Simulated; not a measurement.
# Ge8F: the cost of one run

Program: an electronic-structure code. Level of theory: DFT PBE+D3(BJ), scalar-relativistic, plane waves, PAW. These are calculated values, not measurements.

7 further runs of the same task are left out: 7 set aside as unsound or not needed. Runs told in other sessions of the task aren't counted.

## 1. The starting structure

The structure is trigonal, space group P-3m1 (No. 164). Conventional cell: a = 4.023 Å, b = 4.023 Å, c = 28.000 Å, α = 90.00°, β = 90.00°, γ = 120.00°. Around Ge (site symmetry 3m) lie 3 Ge at 2.42 Å.

As a file:

```cif
data_structure
_symmetry_space_group_name_H-M 'P 1'
_symmetry_Int_Tables_number 1
_cell_length_a 4.0227
_cell_length_b 4.0227
_cell_length_c 28.0000
_cell_angle_alpha 90.000
_cell_angle_beta 90.000
_cell_angle_gamma 120.000
_cell_volume 392.39
loop_
_atom_site_label
_atom_site_type_symbol
_atom_site_fract_x
_atom_site_fract_y
_atom_site_fract_z
_atom_site_occupancy
Ge1 Ge 0.33333 0.66667 0.51222 1
Ge2 Ge 0.66667 0.33333 0.48778 1
```

This sheet was relaxed beforehand with the same method; its gap on the mesh is none (metal).

## 2. Setting up the map

Atoms count from 1 in the order of the input.

F is moved over the surface cell at a fixed height above a rigid substrate; the origin of the map has the adsorbate above Ge1; the height is held at 2.50 Å.

The axes are (1) position of F9 along the first surface vector, from above Ge1: 9 values from 0.000 to 0.889, periodic; (2) position of F9 along the second surface vector, from above Ge1: 9 values from 0.000 to 0.889, periodic.

Nothing else is relaxed. Points are written as (first, second).

The two vectors of the plane (Å): (4.023, 0.000, 0.000); (-2.011, 3.484, 0.000).

## 3. The run at (2/9, 4/9) of the map's two axes

A dipole layer in the vacuum cancels the field that periodic copies would set up if the slab's two faces differ.

Contents of input.yaml:

```yaml
crystal:
  lattice:
    - [8.045379086, 0.0, 0.0]
    - [-4.022689543, 6.9675026716, 0.0]
    - [0.0, 0.0, 17.784261026]
  atoms:
    - { symbol: Ge, position: [0.1666666667, 0.3333333333, 0.2633936276] }
    - { symbol: Ge, position: [0.1666666667, 0.8333333333, 0.2633936276] }
    - { symbol: Ge, position: [0.6666666667, 0.3333333333, 0.2633936276] }
    - { symbol: Ge, position: [0.6666666667, 0.8333333333, 0.2633936276] }
    - { symbol: Ge, position: [0.3333333333, 0.1666666667, 0.2249179763] }
    - { symbol: Ge, position: [0.3333333333, 0.6666666667, 0.2249179763] }
    - { symbol: Ge, position: [0.8333333333, 0.1666666667, 0.2249179763] }
    - { symbol: Ge, position: [0.8333333333, 0.6666666667, 0.2249179763] }
    - { symbol: F, position: [0.2777777778, 0.5555555556, 0.4039673628], spin: 1.0 }
basis:
  ecutwfc: 420
kpoints:
  mp_grid: { grid: [6, 6, 1] }
hamiltonian:
  xc: pbe
  pseudopotentials: { kind: paw, paw: { folder: soft_1 } }
  dispersion: d3bj
scf:
  occupations: { method: gaussian, width: 0.1 }
output:
  forces: true
  eigenvalues: true
  populations: true
magnetization:
  spin_polarized: true
efield:
  axis: 3
  dipole_correction: true
  ramp_width: 0.04
```

Launch:

```bash
> dft run input.yaml --threads 2 --pin off --max-ram 6144MiB --backend cpu --events-out ev --progress --plain --runs-dir out
```

Q: Estimate wall time and peak memory on 2 threads of AMD EPYC 9R45 (Zen 5), shared host.

About 59 s, with a peak of 2.1 GiB.
